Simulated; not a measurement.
**GaCu4: one candidate of a structure search**

Where does this trial cell of GaCu4 go when cell and atoms are let free?

Program: an electronic-structure code. Level of theory: DFT PBE, scalar-relativistic, plane waves, PAW. These are calculated values, not measurements.

2 further runs of the same task are left out: 1 that didn't finish, 1 set aside as unsound or not needed.

### 1 The starting structure

It takes space group Im-3m (No. 229, cubic). The conventional cell has a = 5.112 Å, b = 5.112 Å, c = 5.112 Å, α = 90.00°, β = 90.00°, γ = 90.00°. Ga (site symmetry m-3m) is surrounded by 8 Cu at 2.21 Å. Cu (site symmetry -3m) has 2 Ga at 2.21 Å as nearest neighbours.

Structure file:

```
CELL_PARAMETERS angstrom
-2.55617 2.55617 2.55617
2.55617 -2.55617 2.55617
2.55617 2.55617 -2.55617
ATOMIC_POSITIONS crystal
Ga 0.00000 0.00000 0.00000
Cu 0.50000 0.50000 0.50000
Cu 0.50000 0.00000 0.00000
Cu 0.00000 0.00000 0.50000
Cu 0.00000 0.50000 0.00000
```

The cell is invented: species swapped into a database cell of Hg4Pt (Im-3m, No. 229), with Cu on the Hg sites and Ga on the Pt sites. The dimensions are guesses.

### 2 The guess as it stands, on a coarse mesh

input.yaml

```yaml
crystal:
  lattice:
    - [-2.55616511, 2.55616511, 2.55616511]
    - [2.55616511, -2.55616511, 2.55616511]
    - [2.55616511, 2.55616511, -2.55616511]
  atoms:
    - { symbol: Ga, position: [0.0, 0.0, 0.0] }
    - { symbol: Cu, position: [0.5, 0.5, 0.5] }
    - { symbol: Cu, position: [0.5, 0.0, 0.0] }
    - { symbol: Cu, position: [0.0, 0.0, 0.5] }
    - { symbol: Cu, position: [0.0, 0.5, 0.0] }
basis:
  ecutwfc: 420
kpoints:
  mp_grid: { grid: [6, 6, 6] }
hamiltonian:
  xc: pbe
scf:
  occupations: { method: gaussian, width: 0.1 }
  lower_state_search: "off"
output:
  forces: true
  stress: true
  eigenvalues: true
```

Started as:

```bash
$ dft run input.yaml --threads 1 --pin off --max-ram 2048MiB --backend cpu --events-out ev --progress --plain --runs-dir out
```

Standard output, shortened:

```text
[...]
SCF converged after 7 iterations
Free energy (F): -30280.679032 eV
[...]
E sigma→0 (E₀):  -30280.663173 eV
Entropy (-TS):   -0.031720 eV (-6.344 meV/atom)
Fermi energy:    14.250208 eV
[...]
--- Forces (eV/Å), atoms counted from 1 ---
  atom   1  Ga    -0.00000000     0.00000000    -0.00000000
  atom   2  Cu     0.00000000    -0.00000000    -0.00000000
  atom   3  Cu     0.00000000    -0.00000000    -0.00000000
  atom   4  Cu     0.00000000     0.00000000    -0.00000000
  atom   5  Cu     0.00000000    -0.00000000     0.00000000
[...]
--- Stress (GPa, compression-positive) ---
       24.400420       0.000000       0.000000
        0.000000      24.400420      -0.000000
        0.000000       0.000000      24.400420
  P = ⅓ Tr σ = 24.4004 GPa (244.004 kbar)
--- Band table (eV; the first three rows and the last of 16) ---
[...]
```

Run time: 3.5 s. Hardware: 1 thread of Arm Neoverse V1, shared host; peak memory 0.35 GiB.

The probe gives pressure 24.4 GPa, largest force 0.00 eV/Å, gap on this mesh none (metal). A guess like this is first relaxed loosely on the coarse mesh.

(Part 1 of 3 ends here.)
